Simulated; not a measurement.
# CH₃ClInN with the probe Li+: a probe moved round a molecule

A grid of runs gives the map.

Program: an electronic-structure code. Level of theory: RKS PBE0-D4/def2-SVP. These are calculated values, not measurements.

## (1) The starting structure

7 atoms, charge 0, spin multiplicity 1.

Atoms are counted from 1 here; the program's logs count them from 0.

Bond lengths: Cl1–In2 2.526 Å, C3–N4 1.274 Å, C3–H5 1.113 Å, C3–H6 1.110 Å, N4–H7 1.041 Å. Angles: N4–C3–H5 123.9°, N4–C3–H6 119.5°, H5–C3–H6 116.6°, C3–N4–H7 115.9°.

Coordinates:

```mol
CH3ClInN
  3D, bonds by distance, orders not assigned

  7  5  0  0  0  0  0  0  0  0999 V2000
   -0.4339   -2.9191   -0.5600 Cl  0  0
   -1.6722   -1.5968    1.2003 In  0  0
    0.4586    1.2826   -0.0294 C   0  0
   -0.0049    0.0990    0.0561 N   0  0
    1.2464    1.5898   -0.7529 H   0  0
    0.0688    2.0730    0.6450 H   0  0
    0.3983   -0.5965   -0.6049 H   0  0
  1  2  8  0
  3  4  8  0
  3  5  8  0
  3  6  8  0
  4  7  8  0
M  END
```

This geometry comes from a loose relaxation at PBE in a small basis, which is not shown.

## (2) Geometry optimisation

File input.yaml:

```yaml
crystal:
  periodic: [false, false, false]
  atoms:
    - { symbol: Cl, position_ang: [-0.433938, -2.919128, -0.559994] }
    - { symbol: In, position_ang: [-1.672167, -1.596789, 1.200316] }
    - { symbol: C, position_ang: [0.458631, 1.282631, -0.0294] }
    - { symbol: "N", position_ang: [-0.004938, 0.099005, 0.056107] }
    - { symbol: H, position_ang: [1.246432, 1.589807, -0.75287] }
    - { symbol: H, position_ang: [0.068833, 2.073042, 0.644983] }
    - { symbol: H, position_ang: [0.398347, -0.596468, -0.604942] }
basis:
  gaussian: { orbitals: def2-SVP }
hamiltonian:
  xc: pbe0
  dispersion: d4
output:
  forces: true
relax:
  f_tol: 0.003
  max_steps: 120
```

Command:

```sh
$ dft run input.yaml --threads 1 --pin off --max-ram 2560MiB --backend cpu --events-out ev --progress --plain --runs-dir out
```

The program printed (excerpt; [...] marks lines left out):

```text
Warning: RAYON_NUM_THREADS=1 ignored (pool sized by the plan → 1); use --threads N
[...]
Functional definition: PBE0
[...]
1032 factors; integrals over basis functions are off by at most 2.1e-4 eV
[...]
mean field -20260.93107629 eV, -744.5754837013 hartree, gradient 5.0e-5 eV, S^2 0.000000; 0 other end points of the search recorded, 0 dependent functions left out
[...]
reference -20260.93110555 eV, -744.5754847765 hartree; 27, 27 occupied and 60, 60 virtual orbitals, 1032 factors
relax step   1: F+E_penalty+E_count = -20261.07748903 eV  Δ(F+E_penalty+E_count) = +0.000e0 eV  max|allowed force component| = 5.152e-1 eV/Å  Δτ_max = 0.0000 Å  (26 SCF iters, accepted)
[...]
relax step   3: F+E_penalty+E_count = -20261.09024282 eV  Δ(F+E_penalty+E_count) = -7.192e-4 eV  max|allowed force component| = 1.491e-1 eV/Å  Δτ_max = 0.0512 Å  (31 SCF iters, accepted)
[...]
relax step   5: F+E_penalty+E_count = -20261.09271500 eV  Δ(F+E_penalty+E_count) = -2.343e-4 eV  max|allowed force component| = 2.239e-2 eV/Å  Δτ_max = 0.0083 Å  (24 SCF iters, accepted)
[...]
relax step   7: F+E_penalty+E_count = -20261.09289103 eV  Δ(F+E_penalty+E_count) = -1.039e-4 eV  max|allowed force component| = 1.060e-2 eV/Å  Δτ_max = 0.0123 Å  (24 SCF iters, accepted)
[...]
relax step   8: F+E_penalty+E_count = -20261.09288755 eV  Δ(F+E_penalty+E_count) = +3.475e-6 eV  max|allowed force component| = 2.329e-2 eV/Å  Δτ_max = 0.0030 Å  (21 SCF iters, rejected (line search))
[...]
relax step   9: F+E_penalty+E_count = -20261.09290099 eV  Δ(F+E_penalty+E_count) = -9.965e-6 eV  max|allowed force component| = 2.053e-3 eV/Å  Δτ_max = 0.0015 Å  (20 SCF iters, accepted)
1032 factors; integrals over basis functions are off by at most 2.0e-4 eV
[...]
mean field -20260.94673472 eV, -744.5760591382 hartree, gradient 4.5e-5 eV, S^2 0.000000; 1 other end points of the search recorded, 0 dependent functions left out
[...]
reference -20260.94676401 eV, -744.5760602145 hartree; 27, 27 occupied and 60, 60 virtual orbitals, 1032 factors
Total energy: -20261.09293028 eV, -744.5814317257 hartree
Atom 0 at    -0.467594    -2.934188    -0.524408 Å, force     0.000044    -0.000103     0.000132 eV/Å
Atom 1 at    -1.650732    -1.553304     1.192537 Å, force     0.000415     0.000707    -0.000176 eV/Å
Atom 2 at     0.450815     1.270477    -0.025836 Å, force    -0.002053    -0.001042     0.001032 eV/Å
Atom 3 at     0.015902     0.086368     0.023435 Å, force     0.001697     0.001498    -0.001367 eV/Å
Atom 4 at     1.232363     1.607024    -0.727853 Å, force     0.000331     0.000139     0.000130 eV/Å
Atom 5 at     0.042516     2.027952     0.660315 Å, force     0.000183     0.000147     0.000260 eV/Å
Atom 6 at     0.437930    -0.572229    -0.643989 Å, force    -0.000617    -0.001346    -0.000011 eV/Å
Dipole moment:     0.204538     1.019892     0.140031 e Å
```

Run time: 47 s. Hardware: 1 thread of Arm Neoverse V1, shared host; peak memory 0.19 GiB.

The steps of the relaxation:

```tsv
step	energy from step 1 (eV)	largest force component (eV/Å)
1	0.0000	0.5152
2	-0.0120	0.1447
3	-0.0128	0.1491
4	-0.0150	0.0553
5	-0.0152	0.0224
6	-0.0153	0.0119
7	-0.0154	0.0106
8	-0.0154	0.0233
9	-0.0154	0.0021
```

Bonds that changed most:

```tsv
bond	before (Å)	after (Å)	change (Å)
Cl1–In2	2.526	2.501	-0.025
N4–H7	1.041	1.028	-0.013
C3–N4	1.274	1.262	-0.012
C3–H5	1.113	1.103	-0.010
C3–H6	1.110	1.101	-0.009
```

## (3) The part Li+ alone

File input.yaml:

```yaml
crystal:
  periodic: [false, false, false]
  atoms:
    - { symbol: Li, position_ang: [0.0, 0.0, 0.0] }
total_charge: 1
basis:
  gaussian: { orbitals: def2-SVP }
hamiltonian:
  xc: pbe0
```

Command:

```sh
$ dft run input.yaml --threads 1 --pin off --max-ram 2560MiB --backend cpu --events-out ev --progress --plain --runs-dir out
```

The program printed:

```text
Warning: RAYON_NUM_THREADS=1 ignored (pool sized by the plan → 1); use --threads N
Engine: dft, aarch64-unknown-linux-gnu
[... 1 set-up line as earlier in the session ...]
  parameter a = 0.25
  parameter kappa = 0.804
  parameter beta = 0.06672455060314922
  exchange = (1 - a)*pbe_x(kappa = kappa, mu = beta*pi^2/3) + a*exact_x
  correlation = pbe_c(beta = beta)
37 factors; integrals over basis functions are off by at most 3.2e-5 eV
mean field evaluation 1: about -197.5067 eV, gradient 1.5e-2 eV
mean field evaluation 2: about -197.5067 eV, gradient 1.5e-2 eV
mean field evaluation 4: about -197.5067 eV, gradient 1.0e-6 eV
mean field -197.50672057 eV, -7.2582381060 hartree, gradient 2.0e-6 eV, S^2 0.000000; 0 other end points of the search recorded, 0 dependent functions left out
reference -197.50673394 eV, -7.2582385973 hartree; 1, 1 occupied and 8, 8 virtual orbitals, 37 factors
Total energy: -197.50673394 eV, -7.2582385973 hartree
```

It took 0.12 s on 1 thread of Arm Neoverse V1, shared host; peak memory 0.059 GiB.

## (4) Setting up the map

The probe is moved over a plane parallel to the molecule's main plane, 2.10 Å above it (x and y are the axes of that plane, centred on the molecule).

First coordinate, x of the probe's Li atom: 13 values from −4.02 Å. Second coordinate, y of the probe's Li atom: 9 values from −2.68 Å.

Nothing else is relaxed (molecule and probe rigid). Energies count from molecule and probe far apart, each relaxed in its own basis (no counterpoise correction). Points are written as (first, second).

The probe Li+ moves over a plane: parallel to the molecule's main plane, 2.10 Å above it. The molecule is turned into the frame of its main axes, as the inputs below show.

Of the runs on the grid, 3 are shown in the steps below; the others differ only in the two coordinates.

## (5) Point (2.01 Å, −2.01 Å)

File input.yaml:

```yaml
crystal:
  periodic: [false, false, false]
  atoms:
    - { symbol: Cl, position_ang: [-2.01336, 1.027472, 0.000469] }
    - { symbol: In, position_ang: [-1.184951, -1.332251, 0.000282] }
    - { symbol: C, position_ang: [2.230356, 0.154471, 0.001589] }
    - { symbol: "N", position_ang: [0.967955, 0.150307, -0.00234] }
    - { symbol: H, position_ang: [2.839647, 1.074076, 0.002781] }
    - { symbol: H, position_ang: [2.776552, -0.801009, 0.004176] }
    - { symbol: H, position_ang: [0.518602, 1.075181, -0.004078] }
    - { symbol: Li, position_ang: [2.01, -2.01, 2.1] }
total_charge: 1
basis:
  gaussian: { orbitals: def2-SVP }
hamiltonian:
  xc: pbe0
  dispersion: d4
output:
  forces: true
```

Command:

```sh
$ dft run input.yaml --threads 1 --pin off --max-ram 2560MiB --backend cpu --events-out ev --progress --plain --runs-dir out
```

The program printed (excerpt; [...] marks lines left out):

```text
Warning: RAYON_NUM_THREADS=1 ignored (pool sized by the plan → 1); use --threads N
[...]
[... 1 set-up line as earlier in the session ...]
[...]
1072 factors; integrals over basis functions are off by at most 1.7e-3 eV
[...]
mean field -20458.55876539 eV, -751.8381673188 hartree, gradient 1.3e-5 eV, S^2 0.000000; 0 other end points of the search recorded, 0 dependent functions left out
[...]
reference -20458.55880570 eV, -751.8381688001 hartree; 28, 28 occupied and 68, 68 virtual orbitals, 1072 factors
Total energy: -20458.82063305 eV, -751.8477907779 hartree
Atom 0 at    -2.013360     1.027472     0.000469 Å, force     0.225942    -0.544123    -0.017968 eV/Å
Atom 1 at    -1.184951    -1.332251     0.000282 Å, force    -0.324316     0.272255     0.129699 eV/Å
Atom 2 at     2.230356     0.154471     0.001589 Å, force    -0.047939     0.541081     0.073417 eV/Å
Atom 3 at     0.967955     0.150307    -0.002340 Å, force     0.267911    -0.129253     0.274240 eV/Å
Atom 4 at     2.839647     1.074076     0.002781 Å, force     0.094302    -0.096525    -0.065438 eV/Å
Atom 5 at     2.776552    -0.801009     0.004176 Å, force     0.198038    -0.226519    -0.144423 eV/Å
Atom 6 at     0.518602     1.075181    -0.004078 Å, force    -0.099245     0.103251    -0.078199 eV/Å
Atom 7 at     2.010000    -2.010000     2.100000 Å, force    -0.314694     0.079833    -0.171328 eV/Å
Dipole moment:     3.195959    -1.298938     1.621142 e Å
```

It took 6 s on 1 thread of Arm Neoverse V1, shared host; peak memory 0.2 GiB.

That is −0.22 eV from the zero.

## (6) Point (0.00 Å, −2.01 Å)

input.yaml, as its differences from that of step 5:

```diff
@@ -10,3 +10,3 @@
     - { symbol: H, position_ang: [0.518602, 1.075181, -0.004078] }
-    - { symbol: Li, position_ang: [2.01, -2.01, 2.1] }
+    - { symbol: Li, position_ang: [0.0, -2.01, 2.1] }
 total_charge: 1
```

Command:

```sh
$ dft run input.yaml --threads 1 --pin off --max-ram 2560MiB --backend cpu --events-out ev --progress --plain --runs-dir out
```

The program printed (excerpt; [...] marks lines left out):

```text
Warning: RAYON_NUM_THREADS=1 ignored (pool sized by the plan → 1); use --threads N
[...]
[... 1 set-up line as earlier in the session ...]
[...]
1071 factors; integrals over basis functions are off by at most 1.7e-3 eV
[...]
mean field -20458.87944821 eV, -751.8499521952 hartree, gradient 1.6e-5 eV, S^2 0.000000; 0 other end points of the search recorded, 0 dependent functions left out
[...]
reference -20458.87950160 eV, -751.8499541573 hartree; 28, 28 occupied and 68, 68 virtual orbitals, 1071 factors
Total energy: -20459.03069219 eV, -751.8555103090 hartree
Atom 0 at    -2.013360     1.027472     0.000469 Å, force     0.193215    -0.999605    -0.113051 eV/Å
Atom 1 at    -1.184951    -1.332251     0.000282 Å, force    -0.564362     1.448034    -0.551029 eV/Å
Atom 2 at     2.230356     0.154471     0.001589 Å, force     0.426560     0.016267    -0.029834 eV/Å
Atom 3 at     0.967955     0.150307    -0.002340 Å, force    -0.453046    -0.207038     0.232275 eV/Å
Atom 4 at     2.839647     1.074076     0.002781 Å, force    -0.047164    -0.025053    -0.050704 eV/Å
Atom 5 at     2.776552    -0.801009     0.004176 Å, force     0.046830     0.013858    -0.027559 eV/Å
Atom 6 at     0.518602     1.075181    -0.004078 Å, force     0.021276     0.049790    -0.049451 eV/Å
Atom 7 at     0.000000    -2.010000     2.100000 Å, force     0.376691    -0.296253     0.589352 eV/Å
Dipole moment:     1.580643    -1.175652     1.309491 e Å
```

Run time: 5.6 s. Hardware: 1 thread of Arm Neoverse V1, shared host; peak memory 0.2 GiB.

That is −0.43 eV from the zero.

## (7) Grid point (−2.68 Å, 1.34 Å)

input.yaml, as its differences from that of step 6:

```diff
@@ -10,3 +10,3 @@
     - { symbol: H, position_ang: [0.518602, 1.075181, -0.004078] }
-    - { symbol: Li, position_ang: [0.0, -2.01, 2.1] }
+    - { symbol: Li, position_ang: [-2.68, 1.34, 2.1] }
 total_charge: 1
```

Command:

```sh
$ dft run input.yaml --threads 1 --pin off --max-ram 2560MiB --backend cpu --events-out ev --progress --plain --runs-dir out
```

The program printed (excerpt; [...] marks lines left out):

```text
Warning: RAYON_NUM_THREADS=1 ignored (pool sized by the plan → 1); use --threads N
[...]
[... 1 set-up line as earlier in the session ...]
[...]
1071 factors; integrals over basis functions are off by at most 1.7e-3 eV
[...]
mean field -20460.43063262 eV, -751.9069571709 hartree, gradient 2.5e-5 eV, S^2 0.000000; 0 other end points of the search recorded, 0 dependent functions left out
[...]
reference -20460.43070514 eV, -751.9069598357 hartree; 28, 28 occupied and 68, 68 virtual orbitals, 1071 factors
Total energy: -20460.59331498 eV, -751.9129356372 hartree
Atom 0 at    -2.013360     1.027472     0.000469 Å, force    -0.616637     1.237639     0.532979 eV/Å
Atom 1 at    -1.184951    -1.332251     0.000282 Å, force     0.694459    -1.392951    -0.190709 eV/Å
Atom 2 at     2.230356     0.154471     0.001589 Å, force     0.298195    -0.053212    -0.005575 eV/Å
Atom 3 at     0.967955     0.150307    -0.002340 Å, force    -0.581857     0.012520     0.047286 eV/Å
Atom 4 at     2.839647     1.074076     0.002781 Å, force    -0.046225    -0.021617    -0.011298 eV/Å
Atom 5 at     2.776552    -0.801009     0.004176 Å, force    -0.022099     0.022732    -0.008369 eV/Å
Atom 6 at     0.518602     1.075181    -0.004078 Å, force     0.332359     0.036147    -0.071697 eV/Å
Atom 7 at    -2.680000     1.340000     2.100000 Å, force    -0.058194     0.158741    -0.292618 eV/Å
Dipole moment:    -0.236899     1.026071     1.521734 e Å
```

Wall time 5.9 s (1 thread of Arm Neoverse V1, shared host); peak memory 0.2 GiB.

Energy on the map's scale: −1.99 eV.

## (8) Energy over the grid

116 points were computed, and 1 have no value (skipped by design, atoms too close, or no result). Energies in eV, from molecule and probe far apart, each relaxed in its own basis (no counterpoise correction):

```csv
"y of the probe's Li atom (Å) ↓, x of the probe's Li atom (Å) →",−4.02,−3.35,−2.68,−2.01,−1.34,−0.67,0.00,0.67,1.34,2.01,2.68,3.35,4.02
2.68,−1.21,−1.51,−1.67,−1.68,−1.51,−1.21,−0.81,−0.43,−0.15,0.03,0.13,0.18,0.22
2.01,−1.45,−1.77,−1.97,−1.95,−1.76,−1.39,−0.98,−0.55,−0.23,−0.03,0.09,0.16,0.22
1.34,−1.55,−1.87,−1.99,−1.88,−1.72,−1.41,−0.96,−0.54,−0.22,−0.01,0.11,0.17,0.21
0.67,−1.49,−1.76,−1.82,−1.66,−1.50,−1.27,−0.95,−0.59,−0.25,0.00,0.11,0.17,0.20
0.00,−1.29,−1.48,−1.53,−1.33,−1.05,−0.90,−0.82,−0.62,−0.30,−0.03,0.10,0.16,0.19
−0.67,−1.02,−1.14,−1.11,−0.72,−0.27,−0.27,−0.56,−0.62,−0.41,−0.15,0.04,0.14,0.19
−1.34,−0.80,−0.87,−0.77,−0.26,–,0.17,−0.35,−0.55,−0.40,−0.18,0.01,0.09,0.18
−2.01,−0.66,−0.74,−0.71,−0.38,0.00,−0.09,−0.43,−0.51,−0.40,−0.22,−0.03,0.10,0.18
−2.68,−0.57,−0.68,−0.75,−0.71,−0.59,−0.59,−0.62,−0.51,−0.37,−0.17,0.00,0.11,0.18
```

The charge on the probe (e) at each point:

| y of the probe's Li atom (Å) ↓, x of the probe's Li atom (Å) → | −4.02 | −3.35 | −2.68 | −2.01 | −1.34 | −0.67 | 0.00 | 0.67 | 1.34 | 2.01 | 2.68 | 3.35 | 4.02 |
| --- | --- | --- | --- | --- | --- | --- | --- | --- | --- | --- | --- | --- | --- |
| 2.68 | 0.87 | 0.83 | 0.80 | 0.79 | 0.78 | 0.80 | 0.83 | 0.87 | 0.91 | 0.93 | 0.95 | 0.96 | 0.97 |
| 2.01 | 0.84 | 0.79 | 0.77 | 0.75 | 0.74 | 0.74 | 0.77 | 0.81 | 0.86 | 0.89 | 0.91 | 0.93 | 0.95 |
| 1.34 | 0.81 | 0.77 | 0.75 | 0.74 | 0.72 | 0.70 | 0.72 | 0.77 | 0.82 | 0.86 | 0.89 | 0.91 | 0.94 |
| 0.67 | 0.81 | 0.76 | 0.73 | 0.71 | 0.69 | 0.67 | 0.68 | 0.74 | 0.81 | 0.86 | 0.88 | 0.90 | 0.93 |
| 0.00 | 0.81 | 0.74 | 0.70 | 0.68 | 0.66 | 0.65 | 0.67 | 0.73 | 0.81 | 0.86 | 0.88 | 0.90 | 0.93 |
| −0.67 | 0.82 | 0.74 | 0.68 | 0.67 | 0.68 | 0.67 | 0.68 | 0.73 | 0.79 | 0.85 | 0.88 | 0.91 | 0.94 |
| −1.34 | 0.84 | 0.76 | 0.71 | 0.70 | – | 0.73 | 0.71 | 0.72 | 0.78 | 0.84 | 0.89 | 0.92 | 0.94 |
| −2.01 | 0.86 | 0.79 | 0.73 | 0.73 | 0.74 | 0.74 | 0.72 | 0.74 | 0.79 | 0.86 | 0.90 | 0.93 | 0.96 |
| −2.68 | 0.88 | 0.81 | 0.75 | 0.72 | 0.71 | 0.71 | 0.72 | 0.76 | 0.82 | 0.88 | 0.93 | 0.95 | 0.97 |

## (9) Summary of results

| quantity | value |
| --- | --- |
| lowest point | (−2.68 Å, 1.34 Å) [nearest 1 Cl at 2.22 Å], −1.99 eV |
| highest computed point (blank points may lie higher) | (4.02 Å, 2.68 Å), 2.21 eV above the lowest |
| charge on the probe (e) | 0.65 at (−0.67 Å, 0.00 Å) to 0.97 at (4.02 Å, −2.68 Å); 0.75 at the lowest point |
| time for the whole task | 14 min on 1 thread, shared host |

What this shows: The lowest computed point is at (−2.68 Å, 1.34 Å) [nearest 1 Cl at 2.22 Å], −1.99 eV from molecule and probe far apart, each relaxed in its own basis (no counterpoise correction). The grid is coarse, so the true minimum lies between grid points and may sit elsewhere than the lowest one. The highest computed point, (4.02 Å, 2.68 Å) [nearest 1 H at 2.89 Å], lies 2.21 eV above the lowest. Between some neighbouring points the energy changes steeply; a change of electronic state there was not ruled out. Without a counterpoise correction the wells come out somewhat too deep.
